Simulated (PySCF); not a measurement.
# C4H5B: core binding energies at several levels of theory

Aim: compute the core binding energies of C4H5B (`BC#CC=C`) at several levels, and see how far they spread and what each costs.

The runs use PySCF 2.14.0, with density-fitted response routines of our own; the level of theory stands in each step. All values are computed, except where a source is named. Atoms are numbered from 0 throughout.

## Step 1: Starting geometry

10 atoms, charge 0, multiplicity 1; geometry from: PBE0-D3(BJ)/def2-SVP.

Bonds of the start (Å): B0–C1 1.50, C1–C2 1.23, C2–C3 1.42, C3–C4 1.34, B0–H5 1.21, B0–H6 1.21, C3–H7 1.10, C4–H8 1.09, C4–H9 1.09.

## Step 2: X-ray photoelectron lines: SCAN, X2C

What the job is given:

```
{"job": {"kind": "xps"}, "charge": 0, "multiplicity": 1}
B      2.713947     0.269357    -0.230461
C      1.213519     0.270579    -0.201065
C     -0.014030     0.267517    -0.166213
C     -1.431581     0.289484    -0.145608
C     -2.174333    -0.653148     0.458834
H      3.309965     1.156225    -0.794383
H      3.332115    -0.617657     0.310050
H     -1.926512     1.125509    -0.654641
H     -1.708239    -1.497346     0.973142
H     -3.265877    -0.598075     0.450725
```

With the program's defaults for keys left out, this is: delta-SCF UKS SCAN, pcX-2 on the ionised atom, pcseg-1 elsewhere, spin-free X2C.

Launch:

```
OMP_NUM_THREADS=1 python probes_run.py task.json out
```

The driver reads the jobs from task.json and runs them one after another.

The log of the run:

```text
ground state, core basis on atom 0 (B), 126 functions
  cycle   1  E = -180.07921257  |g| = 3.72e-01
  cycle   2  E = -180.02603004  |g| = 5.45e-01
  cycle   3  E = -180.09682045  |g| = 2.87e-01
  cycle   4  E = -180.12174007  |g| = 3.62e-02
  cycle   5  E = -180.12209846  |g| = 2.02e-02
  cycle   6  E = -180.12220765  |g| = 8.09e-03
  cycle   7  E = -180.12222672  |g| = 3.00e-03
  cycle   8  E = -180.12222755  |g| = 8.17e-04
  cycle   9  E = -180.12222903  |g| = 2.39e-04
  E(ground) = -180.12968353 Eh
hole in B 1s of atom 0
  cycle   1  E = -172.50323120  |g| = 1.15e+00
  cycle   2  E = -170.52099941  |g| = 1.96e+00
  cycle   3  E = -172.34901283  |g| = 8.87e-01
  cycle   4  E = -172.83302281  |g| = 4.19e-01
  cycle   5  E = -172.88859318  |g| = 2.64e-01
  cycle   6  E = -172.93337248  |g| = 7.34e-02
  cycle   7  E = -172.93655878  |g| = 6.49e-02
  cycle   8  E = -172.93959050  |g| = 3.49e-02
  cycle   9  E = -172.94079657  |g| = 2.33e-02
  cycle  10  E = -172.94143653  |g| = 1.62e-02
  cycle  11  E = -172.94176079  |g| = 5.21e-03
  cycle  12  E = -172.94182129  |g| = 3.35e-03
  cycle  13  E = -172.94186251  |g| = 2.23e-03
  cycle  14  E = -172.94187631  |g| = 9.08e-04
  cycle  15  E = -172.94187901  |g| = 5.51e-04
  cycle  16  E = -172.94187956  |g| = 2.30e-04
  E(ion) = -172.94924887 Eh   <S^2> = 1.2022   hole on atom = 1.000   binding energy = 195.390 eV
ground state, core basis on atom 1 (C), 126 functions
  cycle   1  E = -180.13467687  |g| = 6.01e-02
  cycle   2  E = -180.13348308  |g| = 6.88e-02
  cycle   3  E = -180.13371786  |g| = 6.17e-02
  cycle   4  E = -180.13482661  |g| = 2.96e-03
  cycle   5  E = -180.13482924  |g| = 1.19e-03
  cycle   6  E = -180.13482907  |g| = 3.75e-04
  E(ground) = -180.14154128 Eh
hole in C 1s of atom 1
  cycle   1  E = -168.89330112  |g| = 1.51e+00
  cycle   2  E = -167.46112221  |g| = 2.11e+00
  cycle   3  E = -169.19085457  |g| = 7.12e-01
  cycle   4  E = -169.38752854  |g| = 3.81e-01
  cycle   5  E = -169.46903154  |g| = 1.35e-01
  cycle   6  E = -169.47877937  |g| = 6.13e-02
  cycle   7  E = -169.48039034  |g| = 2.44e-02
  cycle   8  E = -169.48074113  |g| = 1.49e-02
  cycle   9  E = -169.48094712  |g| = 6.32e-03
  cycle  10  E = -169.48108972  |g| = 3.40e-03
  cycle  11  E = -169.48112238  |g| = 1.92e-03
  cycle  12  E = -169.48112931  |g| = 6.16e-04
  cycle  13  E = -169.48113030  |g| = 3.23e-04
  E(ion) = -169.48709278 Eh   <S^2> = 0.8381   hole on atom = 1.000   binding energy = 289.922 eV
ground state, core basis on atom 2 (C), 126 functions
  cycle   1  E = -180.13500201  |g| = 6.39e-02
  cycle   2  E = -180.13325036  |g| = 8.47e-02
  cycle   3  E = -180.13429364  |g| = 5.68e-02
  cycle   4  E = -180.13521679  |g| = 1.09e-02
  cycle   5  E = -180.13525513  |g| = 2.08e-03
  cycle   6  E = -180.13525632  |g| = 4.38e-04
  E(ground) = -180.14222758 Eh
hole in C 1s of atom 2
  cycle   1  E = -168.86591270  |g| = 1.51e+00
  cycle   2  E = -167.45574392  |g| = 2.14e+00
  cycle   3  E = -169.19335269  |g| = 6.94e-01
  cycle   4  E = -169.31040946  |g| = 4.98e-01
  cycle   5  E = -169.39716488  |g| = 2.83e-01
  cycle   6  E = -169.44385762  |g| = 1.05e-01
  cycle   7  E = -169.45134274  |g| = 2.56e-02
  cycle   8  E = -169.45198391  |g| = 1.10e-02
  cycle   9  E = -169.45223178  |g| = 8.35e-03
  cycle  10  E = -169.45249345  |g| = 6.37e-03
  cycle  11  E = -169.45273563  |g| = 4.85e-03
  cycle  12  E = -169.45287404  |g| = 3.37e-03
  cycle  13  E = -169.45294803  |g| = 2.20e-03
  cycle  14  E = -169.45296015  |g| = 7.74e-04
  cycle  15  E = -169.45296124  |g| = 8.48e-04
  cycle  16  E = -169.45296174  |g| = 3.75e-04
  E(ion) = -169.45892713 Eh   <S^2> = 0.9225   hole on atom = 1.000   binding energy = 290.707 eV
ground state, core basis on atom 3 (C), 126 functions
  cycle   1  E = -180.13307635  |g| = 6.07e-02
  cycle   2  E = -180.13204601  |g| = 6.40e-02
  cycle   3  E = -180.13211273  |g| = 6.08e-02
  cycle   4  E = -180.13320197  |g| = 1.41e-02
  cycle   5  E = -180.13325108  |g| = 2.42e-03
  cycle   6  E = -180.13325311  |g| = 4.27e-04
  E(ground) = -180.13941917 Eh
hole in C 1s of atom 3
  cycle   1  E = -168.84057118  |g| = 1.51e+00
  cycle   2  E = -165.95275111  |g| = 2.35e+00
  cycle   3  E = -168.24835314  |g| = 1.22e+00
  cycle   4  E = -169.35273607  |g| = 3.51e-01
  cycle   5  E = -169.35900170  |g| = 3.14e-01
  cycle   6  E = -169.40563505  |g| = 1.30e-01
  cycle   7  E = -169.41528645  |g| = 2.94e-02
  cycle   8  E = -169.41584854  |g| = 1.18e-02
  cycle   9  E = -169.41601779  |g| = 6.39e-03
  cycle  10  E = -169.41614173  |g| = 5.69e-03
  cycle  11  E = -169.41625612  |g| = 4.78e-03
  cycle  12  E = -169.41642943  |g| = 3.28e-03
  cycle  13  E = -169.41653502  |g| = 3.07e-03
  cycle  14  E = -169.41654682  |g| = 1.75e-03
  cycle  15  E = -169.41656365  |g| = 7.07e-04
  cycle  16  E = -169.41656333  |g| = 2.77e-04
  E(ion) = -169.42197566 Eh   <S^2> = 0.8963   hole on atom = 1.000   binding energy = 291.636 eV
ground state, core basis on atom 4 (C), 126 functions
  cycle   1  E = -180.13193620  |g| = 6.01e-02
  cycle   2  E = -180.13130958  |g| = 5.41e-02
  cycle   3  E = -180.13157469  |g| = 4.25e-02
  cycle   4  E = -180.13209302  |g| = 8.49e-03
  cycle   5  E = -180.13211405  |g| = 3.10e-03
  cycle   6  E = -180.13211693  |g| = 6.89e-04
  cycle   7  E = -180.13211726  |g| = 1.89e-04
  E(ground) = -180.13789939 Eh
hole in C 1s of atom 4
  cycle   1  E = -168.84943108  |g| = 1.50e+00
  cycle   2  E = -166.90318701  |g| = 2.12e+00
  cycle   3  E = -168.83494817  |g| = 8.92e-01
  cycle   4  E = -169.18906016  |g| = 6.78e-01
  cycle   5  E = -169.42781983  |g| = 1.92e-01
  cycle   6  E = -169.44342230  |g| = 7.17e-02
  cycle   7  E = -169.44583022  |g| = 3.05e-02
  cycle   8  E = -169.44650015  |g| = 7.79e-03
  cycle   9  E = -169.44663667  |g| = 5.84e-03
  cycle  10  E = -169.44674018  |g| = 5.10e-03
  cycle  11  E = -169.44682711  |g| = 3.49e-03
  cycle  12  E = -169.44687702  |g| = 2.01e-03
  cycle  13  E = -169.44688124  |g| = 6.26e-04
  cycle  14  E = -169.44688242  |g| = 4.04e-04
  E(ion) = -169.45227778 Eh   <S^2> = 0.8409   hole on atom = 1.000   binding energy = 290.771 eV
```

Wall time 43 s (1 thread of Arm Neoverse N1, shared host); peak memory 0.41 GiB.

Binding energies by hole, beside the orbital energy of the ground state; the difference holds orbital relaxation and, for a density functional, its self-interaction error:

| hole | stands for | environment | ΔSCF (eV) | −ε (eV) | ⟨S²⟩ |
| --- | --- | --- | --- | --- | --- |
| B1s on B0 | B0 | boron bonded to C, 2 H | 195.39 (doubtful) | 180.4 | 1.202 |
| C1s on C1 | C1 | alkyne carbon | 289.92 | 273.5 | 0.838 |
| C1s on C2 | C2 | alkyne carbon | 290.71 (doubtful) | 274.3 | 0.922 |
| C1s on C3 | C3 | alkene CH | 291.64 (doubtful) | 274.9 | 0.896 |
| C1s on C4 | C4 | terminal =CH2 carbon | 290.77 | 274.7 | 0.841 |

Doubtful: the ion did not converge, its hole moved, or its ⟨S²⟩ is well above 0.75.

## Step 3: Core-electron binding energies: B3LYP, X2C

Same as in step 2 but for these lines:

```diff
@@ -1,2 +1,2 @@
-{"job": {"kind": "xps"}, "charge": 0, "multiplicity": 1}
+{"job": {"kind": "xps", "xc": "B3LYP"}, "charge": 0, "multiplicity": 1}
 B      2.713947     0.269357    -0.230461
```

With the program's defaults for keys left out, this is: delta-SCF UKS B3LYP, pcX-2 on the ionised atom, pcseg-1 elsewhere, spin-free X2C.

The log of the run:

```text
ground state, core basis on atom 0 (B), 126 functions
  cycle   1  E = -180.21488158  |g| = 3.08e-01
  cycle   2  E = -180.18260192  |g| = 4.57e-01
  cycle   3  E = -180.23539383  |g| = 1.73e-01
  cycle   4  E = -180.24349753  |g| = 2.86e-02
  cycle   5  E = -180.24372454  |g| = 1.23e-02
  cycle   6  E = -180.24376476  |g| = 4.07e-03
  cycle   7  E = -180.24376883  |g| = 1.11e-03
  cycle   8  E = -180.24376907  |g| = 2.42e-04
  E(ground) = -180.24345766 Eh
hole in B 1s of atom 0
  cycle   1  E = -172.60936966  |g| = 1.16e+00
  cycle   2  E = -170.88206236  |g| = 1.87e+00
  cycle   3  E = -172.63160039  |g| = 7.58e-01
  cycle   4  E = -172.97033535  |g| = 3.69e-01
  cycle   5  E = -173.01937195  |g| = 1.99e-01
  cycle   6  E = -173.04365113  |g| = 3.92e-02
  cycle   7  E = -173.04442249  |g| = 2.87e-02
  cycle   8  E = -173.04512046  |g| = 1.11e-02
  cycle   9  E = -173.04545229  |g| = 7.55e-03
  cycle  10  E = -173.04574467  |g| = 7.42e-03
  cycle  11  E = -173.04611826  |g| = 5.55e-03
  cycle  12  E = -173.04613674  |g| = 9.72e-04
  cycle  13  E = -173.04614157  |g| = 3.54e-04
  E(ion) = -173.04580846 Eh   <S^2> = 0.9855   hole on atom = 1.000   binding energy = 195.858 eV
ground state, core basis on atom 1 (C), 126 functions
  cycle   1  E = -180.25375680  |g| = 4.45e-02
  cycle   2  E = -180.25348123  |g| = 3.67e-02
  cycle   3  E = -180.25350256  |g| = 3.59e-02
  cycle   4  E = -180.25384184  |g| = 6.39e-03
  cycle   5  E = -180.25385274  |g| = 1.36e-03
  cycle   6  E = -180.25385412  |g| = 2.40e-04
  E(ground) = -180.25363370 Eh
hole in C 1s of atom 1
  cycle   1  E = -169.01721359  |g| = 1.52e+00
  cycle   2  E = -167.88298820  |g| = 2.03e+00
  cycle   3  E = -169.42191434  |g| = 5.69e-01
  cycle   4  E = -169.54149178  |g| = 3.03e-01
  cycle   5  E = -169.59037702  |g| = 7.79e-02
  cycle   6  E = -169.59323772  |g| = 3.83e-02
  cycle   7  E = -169.59393421  |g| = 9.81e-03
  cycle   8  E = -169.59400086  |g| = 5.43e-03
  cycle   9  E = -169.59403474  |g| = 2.05e-03
  cycle  10  E = -169.59405319  |g| = 8.32e-04
  cycle  11  E = -169.59405466  |g| = 2.80e-04
  E(ion) = -169.59384080 Eh   <S^2> = 0.7799   hole on atom = 1.000   binding energy = 290.068 eV
ground state, core basis on atom 2 (C), 126 functions
  cycle   1  E = -180.25428174  |g| = 4.71e-02
  cycle   2  E = -180.25357984  |g| = 5.68e-02
  cycle   3  E = -180.25413968  |g| = 3.24e-02
  cycle   4  E = -180.25441812  |g| = 4.08e-03
  cycle   5  E = -180.25442220  |g| = 8.58e-04
  cycle   6  E = -180.25442215  |g| = 1.77e-04
  E(ground) = -180.25432084 Eh
hole in C 1s of atom 2
  cycle   1  E = -168.98949007  |g| = 1.52e+00
  cycle   2  E = -167.88789822  |g| = 2.05e+00
  cycle   3  E = -169.38934113  |g| = 6.00e-01
  cycle   4  E = -169.47879013  |g| = 3.94e-01
  cycle   5  E = -169.55424627  |g| = 1.24e-01
  cycle   6  E = -169.56310813  |g| = 4.13e-02
  cycle   7  E = -169.56410875  |g| = 1.06e-02
  cycle   8  E = -169.56421743  |g| = 4.29e-03
  cycle   9  E = -169.56426252  |g| = 2.67e-03
  cycle  10  E = -169.56430277  |g| = 1.26e-03
  cycle  11  E = -169.56431062  |g| = 4.85e-04
  E(ion) = -169.56422218 Eh   <S^2> = 0.7878   hole on atom = 1.000   binding energy = 290.892 eV
ground state, core basis on atom 3 (C), 126 functions
  cycle   1  E = -180.25219612  |g| = 4.37e-02
  cycle   2  E = -180.25213363  |g| = 2.31e-02
  cycle   3  E = -180.25215617  |g| = 2.05e-02
  cycle   4  E = -180.25225339  |g| = 5.77e-03
  cycle   5  E = -180.25226198  |g| = 1.04e-03
  cycle   6  E = -180.25226280  |g| = 1.93e-04
  E(ground) = -180.25202689 Eh
hole in C 1s of atom 3
  cycle   1  E = -168.96545112  |g| = 1.52e+00
  cycle   2  E = -166.37934380  |g| = 2.26e+00
  cycle   3  E = -168.70228032  |g| = 1.05e+00
  cycle   4  E = -169.46774572  |g| = 3.66e-01
  cycle   5  E = -169.50724887  |g| = 2.20e-01
  cycle   6  E = -169.52814350  |g| = 8.17e-02
  cycle   7  E = -169.53131654  |g| = 1.71e-02
  cycle   8  E = -169.53151191  |g| = 4.92e-03
  cycle   9  E = -169.53154722  |g| = 2.76e-03
  cycle  10  E = -169.53156814  |g| = 1.58e-03
  cycle  11  E = -169.53158605  |g| = 1.21e-03
  cycle  12  E = -169.53158881  |g| = 3.52e-04
  E(ion) = -169.53140374 Eh   <S^2> = 0.7794   hole on atom = 1.000   binding energy = 291.723 eV
ground state, core basis on atom 4 (C), 126 functions
  cycle   1  E = -180.25151977  |g| = 4.45e-02
  cycle   2  E = -180.25127572  |g| = 3.54e-02
  cycle   3  E = -180.25143430  |g| = 2.55e-02
  cycle   4  E = -180.25161292  |g| = 8.22e-04
  cycle   5  E = -180.25161367  |g| = 3.47e-04
  E(ground) = -180.25123894 Eh
hole in C 1s of atom 4
  cycle   1  E = -168.97369058  |g| = 1.51e+00
  cycle   2  E = -167.89807634  |g| = 1.99e+00
  cycle   3  E = -169.35663739  |g| = 5.94e-01
  cycle   4  E = -169.40344164  |g| = 5.12e-01
  cycle   5  E = -169.54796940  |g| = 1.52e-01
  cycle   6  E = -169.55980152  |g| = 3.42e-02
  cycle   7  E = -169.56051184  |g| = 6.82e-03
  cycle   8  E = -169.56055060  |g| = 3.65e-03
  cycle   9  E = -169.56056933  |g| = 1.77e-03
  cycle  10  E = -169.56058390  |g| = 7.90e-04
  cycle  11  E = -169.56058611  |g| = 3.08e-04
  E(ion) = -169.56025080 Eh   <S^2> = 0.7794   hole on atom = 1.000   binding energy = 290.917 eV
```

Wall time 43 s (1 thread of Arm Neoverse N1, shared host); peak memory 0.46 GiB.

Binding energies by hole, beside the orbital energy of the ground state; the difference holds orbital relaxation and, for a density functional, its self-interaction error:

| hole | stands for | environment | ΔSCF (eV) | −ε (eV) | ⟨S²⟩ |
| --- | --- | --- | --- | --- | --- |
| B1s on B0 | B0 | boron bonded to C, 2 H | 195.86 (doubtful) | 184.0 | 0.985 |
| C1s on C1 | C1 | alkyne carbon | 290.07 | 276.8 | 0.780 |
| C1s on C2 | C2 | alkyne carbon | 290.89 | 277.6 | 0.788 |
| C1s on C3 | C3 | alkene CH | 291.72 | 278.2 | 0.779 |
| C1s on C4 | C4 | terminal =CH2 carbon | 290.92 | 278.0 | 0.779 |

Doubtful: the ion did not converge, its hole moved, or its ⟨S²⟩ is well above 0.75.

(Continued in part 2 of 4.)
